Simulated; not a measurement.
**Mg¹¹⁺ in 2s1: an all-electron calculation**

Wanted: eigenvalues, radial structure and energy terms of the magnesium ion Mg11+.

Program: a radial shooting solver on a logarithmic mesh, Libxc functionals. Level of theory: non-relativistic Kohn-Sham, PBEsol, spin-polarised, spherical densities, point nucleus; open shells are filled with parallel spins first. These are calculated values, not measurements, unless marked.

## 1. Starting point

```
element       : magnesium (Z = 12)
charge        : +11
electrons     : 1
configuration : 2s1
```

The outer shells:

Mg¹¹⁺
```
2s [↑ ]
```

In the logs a row gives level, spin channel, occupation and eigenvalue; Etot, Ekin, Encl (electron-nucleus), Eh (Hartree) and Exc are energies, all in hartree; err is the last residual, it the number of iterations.

## 2. The calculation

Input:

```text
Z 12
configuration 2s1
relativity non-relativistic
functional pbe_sol,pbe_sol
spin polarised
nucleus point
```

Run with:

```
> python run_ks.py task.json out
```

The same process makes all the runs of this session.

Standard output:

```text
2s      1   1.0000         -17.40530166
Etot -18.040816922936045
Ekin 18.031222077751544
Encl -36.031390273638486
Eh 0.9056621125987415
Exc -0.9463108396478432
err 1.9483986861332286e-10
it 12
```

Residual by iteration: 7.4e-01, 5.2e-01, 3.9e-03, 9.3e-05, 2.1e-05, 1.5e-07, 7.8e-08, 3.9e-08, 2.0e-08, 9.9e-09, 1.9e-10, 1.9e-10.

## 3. Orbitals and density

From the orbitals of this run (lengths in bohr):

```tsv
level	occupation	energy (eV)	<r>	outermost maximum (interpolated)	90 % within	nodes
2s up	1	-473.62	0.4982	0.435	0.757	1
```

Radial density 4πr²ρ:

```tsv
r (bohr)	4πr²ρ (e/bohr)
0.00506	0.01963
0.00669	0.03301
0.00892	0.05557
0.0119	0.09179
0.0157	0.1458
0.0210	0.2267
0.0280	0.3356
0.0371	0.4596
0.0494	0.5749
0.0659	0.6163
0.0872	0.5151
0.116	0.2544
0.155	0.01274
0.205	0.1753
0.274	1.022
0.365	2.067
0.483	2.214
0.645	1.278
0.860	0.3570
1.14	0.04358
1.52	0.001579
```

Electron localisation function: r (bohr), ELF and a bar.

```
  0.00417  1.00 ##############################
  0.00557  1.00 ##############################
  0.00736  1.00 ##############################
  0.00982  1.00 ##############################
   0.0131  1.00 ##############################
   0.0173  1.00 ##############################
   0.0231  1.00 ##############################
   0.0308  1.00 ##############################
   0.0408  1.00 ##############################
   0.0544  1.00 ##############################
   0.0726  1.00 ##############################
   0.0960  1.00 ##############################
    0.128  1.00 ##############################
    0.171  1.00 ##############################
    0.226  1.00 ##############################
    0.301  1.00 ##############################
    0.402  1.00 ##############################
    0.532  1.00 ##############################
    0.710  1.00 ##############################
    0.946  1.00 ##############################
     1.25  1.00 ##############################
     1.67  1.00 ##############################
```

Radial Coulomb (F) and exchange (G) integrals, eV:

```tsv
integral	shells	value
F0	2s, 2s	49.289
```

X-ray form factor f at sin θ/λ (1/Å): 0.05: 0.99, 0.15: 0.95, 0.25: 0.88, 0.4: 0.71, 0.6: 0.46, 1: 0.09, 1.5: -0.02.

## 4. Summary of results

| quantity | value |
| --- | --- |
| total energy | -18.04082 hartree |
| exchange-correlation share of it | 5.25 % |
| −T/E | 0.9995 |
| highest occupied level | 2s up, -473.62 eV |
| most extended occupied level | 2s up, <r> = 0.498 bohr |
| radius at density 0.001 e/bohr³ | 1.24 bohr |
| maxima of the radial density | 2 |

1 principal shells are occupied and 2 maxima appear in the radial density. The ratio −T/E is 0.9995; for a non-relativistic Coulomb system it is 1 up to the kinetic part of correlation. This is not the tabulated ground configuration, so its levels and sizes aren't those of the ground state, and no measured value stands beside it.

Timing: the run behind this took 0.05 s on one thread (processor not recorded).
